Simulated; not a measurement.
# CuHg3: one candidate structure

Where does CuHg3 go from the start given, A15 type (Pm-3n, No. 223)?

Program: an electronic-structure code. Level of theory: DFT PBE, scalar-relativistic, plane waves, PAW. These are calculated values, not measurements.

## 1. The starting structure

It takes space group Pm-3n (No. 223, cubic). Conventional cell: a = 5.671 Å, b = 5.671 Å, c = 5.671 Å, α = 90.00°, β = 90.00°, γ = 90.00°. Around Cu (site symmetry m-3) lie 12 Hg at 3.17 Å. Hg (site symmetry -4m2) has 2 Hg at 2.84 Å and 4 Cu at 3.17 Å as nearest neighbours.

Coordinates:

```cif
data_structure
_symmetry_space_group_name_H-M 'P 1'
_symmetry_Int_Tables_number 1
_cell_length_a 5.6711
_cell_length_b 5.6711
_cell_length_c 5.6711
_cell_angle_alpha 90.000
_cell_angle_beta 90.000
_cell_angle_gamma 90.000
_cell_volume 182.39
loop_
_atom_site_label
_atom_site_type_symbol
_atom_site_fract_x
_atom_site_fract_y
_atom_site_fract_z
_atom_site_occupancy
Cu1 Cu 0.00000 0.00000 0.00000 1
Cu2 Cu 0.50000 0.50000 0.50000 1
Hg1 Hg 0.00000 0.50000 0.25000 1
Hg2 Hg 0.00000 0.50000 0.75000 1
Hg3 Hg 0.25000 0.00000 0.50000 1
Hg4 Hg 0.75000 0.00000 0.50000 1
Hg5 Hg 0.50000 0.75000 0.00000 1
Hg6 Hg 0.50000 0.25000 0.00000 1
```

## 2. A first look at the start

The input, input.yaml:

```yaml
crystal:
  lattice:
    - [5.6710818076, 0.0, 0.0]
    - [0.0, 5.6710818076, 0.0]
    - [0.0, 0.0, 5.6710818076]
  atoms:
    - { symbol: Cu, position: [0.0, 0.0, 0.0] }
    - { symbol: Cu, position: [0.5, 0.5, 0.5] }
    - { symbol: Hg, position: [0.0, 0.5, 0.25] }
    - { symbol: Hg, position: [0.0, 0.5, 0.75] }
    - { symbol: Hg, position: [0.25, 0.0, 0.5] }
    - { symbol: Hg, position: [0.75, 0.0, 0.5] }
    - { symbol: Hg, position: [0.5, 0.75, 0.0] }
    - { symbol: Hg, position: [0.5, 0.25, 0.0] }
basis:
  ecutwfc: 420
kpoints:
  mp_grid: { grid: [4, 4, 4] }
hamiltonian:
  xc: pbe
scf:
  occupations: { method: gaussian, width: 0.1 }
  lower_state_search: "off"
output:
  forces: true
  stress: true
  eigenvalues: true
```

Command:

```console
$ dft run input.yaml --threads 1 --pin off --max-ram 2560MiB --backend cpu --events-out ev --progress --plain --runs-dir out
```

Standard output, cut to the lines that bear on the results:

```text
[...]
SCF converged after 7 iterations
Free energy (F): -96128.809873 eV
[...]
E sigma→0 (E₀):  -96128.800745 eV
Entropy (-TS):   -0.018256 eV (-2.282 meV/atom)
Fermi energy:    13.202813 eV
[...]
--- Forces (eV/Å), atoms counted from 1 ---
  atom   1  Cu     0.00000000     0.00000000    -0.00000000
  atom   2  Cu     0.00000000     0.00000000     0.00000000
  atom   3  Hg    -0.00000000     0.00000000     0.00000000
  atom   4  Hg     0.00000000    -0.00000000     0.00000000
  atom   5  Hg     0.00000000     0.00000000     0.00000000
  atom   6  Hg     0.00000000    -0.00000000     0.00000000
  atom   7  Hg    -0.00000000    -0.00000000     0.00000000
  atom   8  Hg     0.00000000    -0.00000000     0.00000000
[...]
--- Stress (GPa, compression-positive) ---
       -2.468244       0.000000       0.000000
       -0.000000      -2.468244       0.000000
        0.000000       0.000000      -2.468244
  P = ⅓ Tr σ = -2.4682 GPa (-24.682 kbar)
--- Band table (eV; the first three rows and the last of 10) ---
[...]
```

Run time: 4.8 s. Hardware: 1 thread of Intel Xeon 6975P-C (Granite Rapids), shared host; peak memory 0.51 GiB.

Read-out: pressure -2.5 GPa, largest force 0.00 eV/Å, gap on this mesh none (metal). By this gap the next run takes a mesh of 8×8×8.

## 3. Relaxing cell and atoms

input.yaml, as its differences from that of step 2:

```diff
@@ -17,3 +17,3 @@
 kpoints:
-  mp_grid: { grid: [4, 4, 4] }
+  mp_grid: { grid: [8, 8, 8] }
 hamiltonian:
@@ -22,3 +22,2 @@
   occupations: { method: gaussian, width: 0.1 }
-  lower_state_search: "off"
 output:
@@ -27 +26,6 @@
   eigenvalues: true
+relax:
+  adjacent_minimum: "off"
+  f_tol: 0.01
+  max_steps: 80
+  cell: { stress_tol: 0.05 }
```

Command:

```console
$ dft run input.yaml --threads 1 --pin off --max-ram 2560MiB --backend cpu --events-out ev --progress --plain --runs-dir out
```

Standard output:

```text
Warning: RAYON_NUM_THREADS=1 ignored (pool sized by the plan → 1); use --threads N
Engine: dft, x86_64-unknown-linux-gnu
Pseudopotentials: kind: paw
Pseudopotential: Cu, paw, valence charge 19, recommended cutoff 420 eV (normal), Cu.paw
Pseudopotential: Hg, paw, valence charge 20, recommended cutoff 420 eV (normal), Hg.paw
Functional definition: PBE
  parameter kappa = 0.804
  parameter beta = 0.06672455060314922
  exchange = pbe_x(kappa = kappa, mu = beta*pi^2/3)
  correlation = pbe_c(beta = beta)
Crystal: 8 atoms, lattice volume = 182.389 Å³
Basis set: ecut = 420 eV, 3575 PW (Γ), exchange–correlation on 80×80×80 points (8 copies of the dense FFT grid, shifted against one another)
Bands: 95, of which v1, the nominal top of the filled ones, is band 79 counted from 1 (78 counted from 0)
Symmetry: 48 space group operations
Space group: Pm-3n (ITA 223), of the structure as read, at distance tolerance 5.7e-5 Å
k-points: 35 of 512
Non-local potential: Cu, projectors of the file, l = 0: 3, l = 1: 2, l = 2: 3, l = 3: 1
Non-local potential: Hg, projectors of the file, l = 0: 3, l = 1: 2, l = 2: 2, l = 3: 1
PAW form: soft (Blöchl's): semilocal exchange-correlation on the pseudo side does not see the compensation charge
PAW one-centre angular grid: Cu, 590 points (default); XC on 64 Gauss nodes
PAW one-centre angular grid: Hg, 590 points (default); XC on 64 Gauss nodes
Initial density: superposition of atomic densities (neutral atoms: chi_scale 0, normalization atom), corrected by the library's trained network
Initial wavefunctions: pseudopotential atomic-orbital guess
Functional: x = pbe(κ = 0.804, μ = 0.2195149727645171), c = pbe(β = 0.06672455060314922)
SCF iter   1: F=—  HF=-96128.789134 eV  |F-HF|=—  |Δ(HF+E_count)|=         —  Δρ=2.11e-3  dr2=4.79e-3  ethr=1.77e-3  ⟨swp⟩=5.2  Hψ=10791  notcnv=0  defer=99
preconditioner: auto → Kerker (q_TF=auto, 2.664 Å⁻¹)  [metal: Δε(μ)=0.084 eV  Ē_g=10.196 eV  σ=0.100 eV  W_gap=0.40  n_scr=56 (ndim 8)  ℏωp=26.7 eV  f_vac=0.000  D(μ)=2.93/eV (n_scr^D=18)]
SCF iter   2: F=—  HF=-96128.793023 eV  |F-HF|=—  |Δ(HF+E_count)|=   3.89e-3  Δρ=7.50e-4  dr2=7.86e-4  ethr=3.03e-6  ⟨swp⟩=2.4  Hψ=6189  notcnv=0  defer=132
SCF iter   3: F=—  HF=-96128.792913 eV  |F-HF|=—  |Δ(HF+E_count)|=   1.10e-4  Δρ=4.68e-4  dr2=3.09e-4  ethr=4.97e-7  ⟨swp⟩=2.0  Hψ=3425  notcnv=0  defer=132
SCF iter   4: F=—  HF=-96128.792880 eV  |F-HF|=—  |Δ(HF+E_count)|=   3.31e-5  Δρ=1.23e-4  dr2=2.30e-5  ethr=1.96e-7  ⟨swp⟩=2.0  Hψ=3455  notcnv=0  defer=132
SCF iter   5: F=—  HF=-96128.792915 eV  |F-HF|=—  |Δ(HF+E_count)|=   3.49e-5  Δρ=4.79e-5  dr2=5.80e-6  ethr=1.46e-8  ⟨swp⟩=2.0  Hψ=4508  notcnv=0  defer=132
SCF iter   6: F=—  HF=-96128.792914 eV  |F-HF|=—  |Δ(HF+E_count)|=   3.04e-7  Δρ=1.17e-5  dr2=3.66e-7  ethr=3.67e-9  ⟨swp⟩=2.3  Hψ=4795  notcnv=0  defer=132
SCF iter   7: F=-96128.792914 eV  HF=-96128.792914 eV  |F-HF|=3.19e-9  |Δ(HF+E_count)|=   6.89e-8  Δρ=2.88e-6  dr2=1.49e-8  ethr=6.33e-11  ⟨swp⟩=9.3  Hψ=14850  notcnv=0
SCF 1 converged in 7 iterations: F = -96128.792914 eV  dr2 = 1.49e-8
relax step   1: F+E_penalty+E_count = -96128.79291438 eV  Δ(F+E_penalty+E_count) = +0.000e0 eV  max|allowed force component| = 1.655e-17 eV/Å  Δτ_max = 0.0000 Å  P = -2.132 GPa  Ω = 182.389 Å³  (7 SCF iters, dr2 threshold 1.00e-7 eV, accepted)
Crystal: 8 atoms, lattice volume = 172.291 Å³
Basis set: ecut = 420 eV, 3407 PW (Γ), exchange–correlation on 80×80×80 points (8 copies of the dense FFT grid, shifted against one another)
Initial density: handed on by an earlier stage of this run
Initial wavefunctions: those handed on with the density
iter 1 solved again at ethr=2.25e-5 eV; its pass at ethr=3.10e-3 eV (dr2=3.55e-2 eV) is discarded
SCF iter   1: F=—  HF=-96128.878477 eV  |F-HF|=—  |Δ(HF+E_count)|=         —  Δρ=4.85e-3  dr2=3.62e-2  ethr=2.25e-5  ⟨swp⟩=2.0  Hψ=14753  notcnv=0
preconditioner: auto → Kerker (q_TF=auto, 2.689 Å⁻¹)  [metal: Δε(μ)=0.064 eV  Ē_g=10.488 eV  σ=0.100 eV  W_gap=0.32  n_scr=56 (ndim 8)  ℏωp=27.4 eV  f_vac=0.000  D(μ)=2.94/eV (n_scr^D=18)]
SCF iter   2: F=—  HF=-96128.871580 eV  |F-HF|=—  |Δ(HF+E_count)|=   6.90e-3  Δρ=1.85e-3  dr2=8.67e-3  ethr=2.25e-5  ⟨swp⟩=2.0  Hψ=3704  notcnv=0
SCF iter   3: F=—  HF=-96128.869564 eV  |F-HF|=—  |Δ(HF+E_count)|=   2.02e-3  Δρ=1.16e-3  dr2=2.02e-3  ethr=5.49e-6  ⟨swp⟩=2.4  Hψ=4856  notcnv=0
SCF iter   4: F=—  HF=-96128.869235 eV  |F-HF|=—  |Δ(HF+E_count)|=   3.28e-4  Δρ=3.85e-4  dr2=2.50e-4  ethr=1.28e-6  ⟨swp⟩=2.0  Hψ=5800  notcnv=0
SCF iter   5: F=—  HF=-96128.869264 eV  |F-HF|=—  |Δ(HF+E_count)|=   2.87e-5  Δρ=9.16e-5  dr2=2.62e-5  ethr=1.58e-7  ⟨swp⟩=2.2  Hψ=4056  notcnv=0
SCF iter   6: F=—  HF=-96128.869263 eV  |F-HF|=—  |Δ(HF+E_count)|=   1.46e-6  Δρ=2.09e-5  dr2=1.70e-6  ethr=1.66e-8  ⟨swp⟩=2.0  Hψ=3792  notcnv=0
SCF iter   7: F=-96128.869262 eV  HF=-96128.869263 eV  |F-HF|=8.18e-8  |Δ(HF+E_count)|=   1.40e-7  Δρ=8.28e-6  dr2=1.31e-7  ethr=5.06e-10  ⟨swp⟩=5.9  Hψ=12054  notcnv=0
SCF 2 converged in 7 iterations: F = -96128.869262 eV  dr2 = 1.31e-7
relax step   2: F+E_penalty+E_count = -96128.86926245 eV  Δ(F+E_penalty+E_count) = -7.635e-2 eV  max|allowed force component| = 4.733e-17 eV/Å  Δτ_max = 0.0000 Å  P = +0.005 GPa  Ω = 172.291 Å³  energy of the carried Pulay correction = +3.891e-3 eV  (7 SCF iters, dr2 threshold 8.00e-7 eV, accepted)
Initial wavefunctions: pseudopotential atomic-orbital guess (no wavefunctions were taken with the density)
iter 1 solved again at ethr=4.81e-8 eV; its pass at ethr=3.10e-3 eV (dr2=7.60e-5 eV) is discarded
SCF iter   1: F=—  HF=-96128.864921 eV  |F-HF|=—  |Δ(HF+E_count)|=         —  Δρ=1.63e-4  dr2=8.15e-6  ethr=4.81e-8  ⟨swp⟩=3.0  Hψ=20081  notcnv=0
preconditioner: auto → Kerker (q_TF=auto, 2.689 Å⁻¹)  [metal: Δε(μ)=0.007 eV  Ē_g=10.523 eV  σ=0.100 eV  W_gap=0.04  n_scr=56 (ndim 8)  ℏωp=27.4 eV  f_vac=0.000  D(μ)=2.90/eV (n_scr^D=18)]
SCF iter   2: F=—  HF=-96128.864970 eV  |F-HF|=—  |Δ(HF+E_count)|=   4.94e-5  Δρ=9.43e-5  dr2=4.42e-6  ethr=5.16e-9  ⟨swp⟩=2.1  Hψ=5782  notcnv=0
SCF iter   3: F=—  HF=-96128.864972 eV  |F-HF|=—  |Δ(HF+E_count)|=   1.66e-6  Δρ=2.46e-5  dr2=2.42e-7  ethr=2.80e-9  ⟨swp⟩=2.9  Hψ=6014  notcnv=0
SCF iter   4: F=—  HF=-96128.864972 eV  |F-HF|=—  |Δ(HF+E_count)|=   4.92e-8  Δρ=4.69e-6  dr2=2.66e-8  ethr=1.53e-10  ⟨swp⟩=2.0  Hψ=5886  notcnv=0
SCF iter   5: F=—  HF=-96128.864972 eV  |F-HF|=—  |Δ(HF+E_count)|=   1.67e-8  Δρ=2.20e-6  dr2=6.34e-9  ethr=1.68e-11  ⟨swp⟩=2.0  Hψ=5812  notcnv=0
SCF iter   6: F=—  HF=-96128.864972 eV  |F-HF|=—  |Δ(HF+E_count)|=   1.35e-9  Δρ=7.07e-7  dr2=1.32e-9  ethr=4.01e-12  ⟨swp⟩=2.0  Hψ=5819  notcnv=0
SCF iter   7: F=—  HF=-96128.864972 eV  |F-HF|=—  |Δ(HF+E_count)|=  1.60e-10  Δρ=2.52e-7  dr2=2.41e-10  ethr=1.00e-12  ⟨swp⟩=2.0  Hψ=3695  notcnv=0
SCF iter   8: F=-96128.864972 eV  HF=-96128.864972 eV  |F-HF|=1.46e-11  |Δ(HF+E_count)|=  4.37e-11  Δρ=3.78e-8  dr2=3.34e-12  ethr=1.00e-12  ⟨swp⟩=4.0  Hψ=9119  notcnv=0
SCF 3 converged in 8 iterations: F = -96128.864972 eV  dr2 = 3.34e-12
relax step   3: F+E_penalty+E_count = -96128.86497162 eV  Δ(F+E_penalty+E_count) = +4.291e-3 eV  max|allowed force component| = 3.881e-17 eV/Å  Δτ_max = 0.0000 Å  P = +0.014 GPa  Ω = 172.291 Å³  stress off target by 1.38e-2 GPa  SCF on the basis re-selected at this cell (its energy is not comparable with the rows above)  (8 SCF iters)
basis re-selected at this cell: Δ(F+E_penalty+E_count) = +4.291e-3 eV, ΔP = +0.009 GPa vs the last step (what re-selecting the basis moved, of the pressure what is left beyond the Pulay correction that the steps carried, after the strain that the cell walked since its last selection, with what the two solves' SCF thresholds leave and, on support functions, any second-order correction that the steps lacked; it is no measure of the basis error at this ecutwfc). This SCF's stress stands 1.38e-2 GPa from its target on what of the cell is left free (relax.cell.stress_tol is 5.00e-2 GPa) and its largest allowed force component is 3.88e-17 eV/Å (relax.f_tol is 1.00e-2 eV/Å): within both
SCF converged after 8 iterations
Free energy (F): -96128.864972 eV
Harris-Foulkes:  -96128.864972 eV  (|F-HF|=1.46e-11)
Internal energy: -96128.850456 eV  (E = F + TS)
E sigma→0 (E₀):  -96128.857714 eV
Entropy (-TS):   -0.014515 eV (-1.814 meV/atom)
Fermi energy:    14.510660 eV
--- Per-component energies (eV) ---
  E_band       = -3170.307950
  E_kinetic    = 4221.126923
  E_local      = -24359.774514  (includes V_loc(G=0)·N_el)
  E_nonlocal   = 1233.882801
  E_hartree    = 10562.494766
  E_xc         = -1498.208243
  E_vxc        = -1800.252077  (∫ρ·V_xc dr)
  E_paw        = -63011.997443  (= ΣΔE_a)
  E_vpaw       = -3590.286787  (= ΣTr[D̂ρ^β])
  E_aug_tail   = 0.006189  (compensation charges beyond the density's cutoff)
  E_ewald      = -23276.380935
  E_smearing   = -0.014515  (= −TS)
  E_closure    = 0.000000  (closes the sum)
  Σ components = -96128.864972   (vs F -96128.864972, Δ=0.00e0)
--- Forces (eV/Å), atoms counted from 1 ---
  atom   1  Cu     0.00000000    -0.00000000     0.00000000
  atom   2  Cu    -0.00000000     0.00000000    -0.00000000
  atom   3  Hg     0.00000000     0.00000000     0.00000000
  atom   4  Hg    -0.00000000    -0.00000000    -0.00000000
  atom   5  Hg     0.00000000     0.00000000    -0.00000000
  atom   6  Hg    -0.00000000    -0.00000000     0.00000000
  atom   7  Hg     0.00000000    -0.00000000    -0.00000000
  atom   8  Hg    -0.00000000     0.00000000     0.00000000
  max |Σ_I F_I| component: 6.65e-18 eV/Å
--- Stress (GPa, compression-positive) ---
        0.013823      -0.000000       0.000000
        0.000000       0.013823       0.000000
        0.000000       0.000000       0.013823
  P = ⅓ Tr σ = 0.0138 GPa (0.138 kbar)
--- Band table (eV; the first three rows and the last of 35) ---
  k-point 0: bands = ["-100.5229", "-100.5225", "-100.5225", "-100.5181", "-100.5181", "-100.5181", "-97.4892", "-97.4892", "-54.8905", "-54.8905", "-54.8905", "-54.8905", "-54.8905", "-54.8905", "-49.0703", "-49.0703", "-49.0659", "-48.9514", "-48.9514", "-48.9514", "-48.9459", "-48.9459", "-48.9459", "-48.9405", "-48.9405", "-48.9405", "-48.9373", "-48.9373", "-48.9373", "-48.9344", "-48.9344", "-48.9344", "5.1671", "5.7826", "5.7826", "6.3800", "6.4703", "6.4703", "6.4703", "6.9668", "6.9668", "6.9668", "7.0559", "7.1074", "7.4240", "7.4240", "7.4282", "7.4282", "7.4282", "7.9442", "7.9442", "7.9442", "8.1849", "8.1849", "8.3458", "8.3458", "8.3458", "8.3459", "8.3459", "8.3459", "8.3527", "8.3527", "8.3527", "10.5293", "10.5293", "12.2257", "12.2257", "12.2453", "12.2453", "12.2453", "12.2985", "12.2985", "12.2985", "12.4609", "12.4609", "12.4609", "13.0211", "13.0211", "13.5032", "16.3795", "16.3795", "17.0183", "17.0183", "17.0183", "17.3345", "18.3957", "18.3957", "18.3957", "19.0016", "19.0016", "19.0016", "20.9458", "22.2192", "22.2192", "22.2192"]
  k-point 1: bands = ["-100.5228", "-100.5225", "-100.5224", "-100.5182", "-100.5181", "-100.5181", "-97.4892", "-97.4892", "-54.8905", "-54.8905", "-54.8904", "-54.8904", "-54.8904", "-54.8904", "-49.0702", "-49.0685", "-49.0632", "-48.9512", "-48.9512", "-48.9510", "-48.9505", "-48.9459", "-48.9459", "-48.9411", "-48.9407", "-48.9407", "-48.9372", "-48.9372", "-48.9372", "-48.9346", "-48.9346", "-48.9345", "5.2389", "5.7773", "5.8560", "6.4206", "6.4523", "6.4954", "6.4954", "6.9071", "6.9898", "6.9898", "7.1171", "7.1243", "7.3960", "7.3960", "7.4249", "7.4259", "7.4626", "7.9280", "7.9397", "7.9397", "8.1501", "8.1624", "8.1968", "8.1968", "8.2545", "8.3450", "8.3450", "8.3613", "8.3744", "8.4806", "8.4806", "10.1674", "10.5767", "12.0780", "12.1873", "12.1899", "12.1899", "12.2464", "12.2496", "12.2652", "12.2652", "12.2982", "12.6422", "12.6422", "13.0299", "13.1919", "14.1946", "15.4181", "15.9930", "16.6912", "16.6912", "17.1297", "17.9569", "17.9569", "18.1979", "19.0884", "19.1862", "19.9242", "19.9242", "20.7809", "21.8521", "21.8521", "22.0110"]
  k-point 2: bands = ["-100.5227", "-100.5225", "-100.5219", "-100.5187", "-100.5181", "-100.5181", "-97.4892", "-97.4892", "-54.8905", "-54.8905", "-54.8905", "-54.8904", "-54.8904", "-54.8904", "-49.0699", "-49.0681", "-49.0507", "-48.9638", "-48.9508", "-48.9508", "-48.9498", "-48.9458", "-48.9458", "-48.9423", "-48.9409", "-48.9409", "-48.9370", "-48.9370", "-48.9369", "-48.9350", "-48.9350", "-48.9348", "5.4095", "5.7606", "6.0889", "6.4314", "6.5568", "6.5594", "6.5594", "6.7824", "7.0597", "7.0597", "7.1723", "7.2477", "7.3213", "7.3213", "7.4135", "7.4286", "7.5358", "7.8803", "7.9071", "7.9071", "8.0025", "8.0304", "8.0304", "8.0873", "8.1146", "8.3410", "8.3410", "8.3903", "8.4070", "8.5992", "8.5992", "9.3105", "10.7208", "12.0189", "12.0252", "12.1093", "12.1093", "12.2604", "12.2609", "12.2609", "12.2947", "12.2967", "13.0018", "13.0018", "13.0598", "13.2456", "14.1453", "15.1468", "15.8507", "15.8507", "15.9665", "17.2625", "17.9481", "17.9481", "19.0781", "19.3431", "20.4860", "20.8444", "20.8444", "21.0052", "21.5040", "21.5957", "21.5957"]
  k-point 34: bands = ["-100.5203", "-100.5203", "-100.5203", "-100.5203", "-100.5203", "-100.5203", "-97.4892", "-97.4892", "-54.8904", "-54.8904", "-54.8904", "-54.8904", "-54.8904", "-54.8904", "-49.0076", "-49.0076", "-49.0076", "-49.0076", "-49.0076", "-49.0076", "-48.9468", "-48.9468", "-48.9409", "-48.9409", "-48.9409", "-48.9409", "-48.9409", "-48.9409", "-48.9381", "-48.9381", "-48.9381", "-48.9381", "7.0909", "7.0909", "7.0909", "7.0909", "7.0909", "7.0909", "7.1807", "7.1807", "7.1807", "7.1807", "7.1807", "7.1807", "7.3195", "7.3195", "7.4118", "7.4118", "7.4118", "7.4118", "7.4467", "7.4467", "7.4467", "7.4467", "7.4467", "7.4467", "8.0029", "8.0029", "8.0029", "8.0029", "8.0029", "8.0029", "9.9773", "9.9773", "9.9773", "9.9773", "9.9773", "9.9773", "11.8279", "11.8279", "12.3416", "12.3416", "12.3416", "12.3416", "12.4964", "12.4964", "12.4964", "12.4964", "12.4964", "12.4964", "20.3511", "20.3511", "20.3511", "20.3511", "20.3511", "20.3511", "21.4804", "21.4804", "22.1595", "22.1595", "22.1595", "22.1595", "22.5750", "22.5750", "22.5750"]
--- Relaxed structure (2 steps of the walk, 2 accepted, 1 SCFs on fresh bases) ---
  F+E_penalty+E_count = -96128.86497162 eV   max|allowed force component| = 3.881e-17 eV/Å   (the final SCF, on the basis selected at the relaxed cell)
  cell:  # Å, volume = 172.2911 Å³
    - [5.564433565658408, 5.19599849579473e-34, 1.2839532962581571e-33]
    - [5.19599849579473e-34, 5.564433565658408, 0.0]
    - [1.2839532962581571e-33, 0.0, 5.564433565658408]
  atoms:
    - { symbol: Cu, position: [1.8395291914352393e-35, -1.5565247004452033e-35, 1.1320179639601476e-35] }
    - { symbol: Cu, position: [0.5, 0.5, 0.5] }
    - { symbol: Hg, position: [1.5423744758957012e-34, 0.5, 0.25] }
    - { symbol: Hg, position: [1.5423744758957006e-34, 0.5, 0.75] }
    - { symbol: Hg, position: [0.25, -1.8395291914352403e-35, 0.5] }
    - { symbol: Hg, position: [0.75, -1.0691058840368783e-50, 0.5] }
    - { symbol: Hg, position: [0.5, 0.75, 8.490134729701082e-36] }
    - { symbol: Hg, position: [0.5, 0.25, 8.490134729701082e-36] }
```

Wall time 60 s (1 thread of Intel Xeon 6975P-C (Granite Rapids), shared host); peak memory 0.75 GiB.

Relaxation path:

| step | energy from step 1 (eV/cell) | largest force component (eV/Å) | pressure (GPa) | volume (Å³) |
| --- | --- | --- | --- | --- |
| 1 | 0.0000 | 0.0000 | -2.13 | 182.39 |
| 2 | -0.0763 | 0.0000 | 0.00 | 172.29 |
| 3 | -0.0721 | 0.0000 | 0.01 | 172.29 |

Step 1 is the start. Step 3 repeats the geometry before it on a plane-wave basis chosen anew for that cell, so its energy need not be comparable with the rows above.

|  | before | after | change |
| --- | --- | --- | --- |
| a (Å) | 5.671 | 5.564 | -1.9 % |
| b (Å) | 5.671 | 5.564 | -1.9 % |
| c (Å) | 5.671 | 5.564 | -1.9 % |
| volume (Å³/atom) | 22.80 | 21.54 | -5.5 % |
| shortest distance (Å) | 2.836 | 2.782 | -1.9 % |
| space group (0.01 Å) | Pm-3n | Pm-3n | same |

The run keeps the 48 symmetry operations of the start, so it could not have lowered the symmetry.

(Part 1 of 4 ends here.)
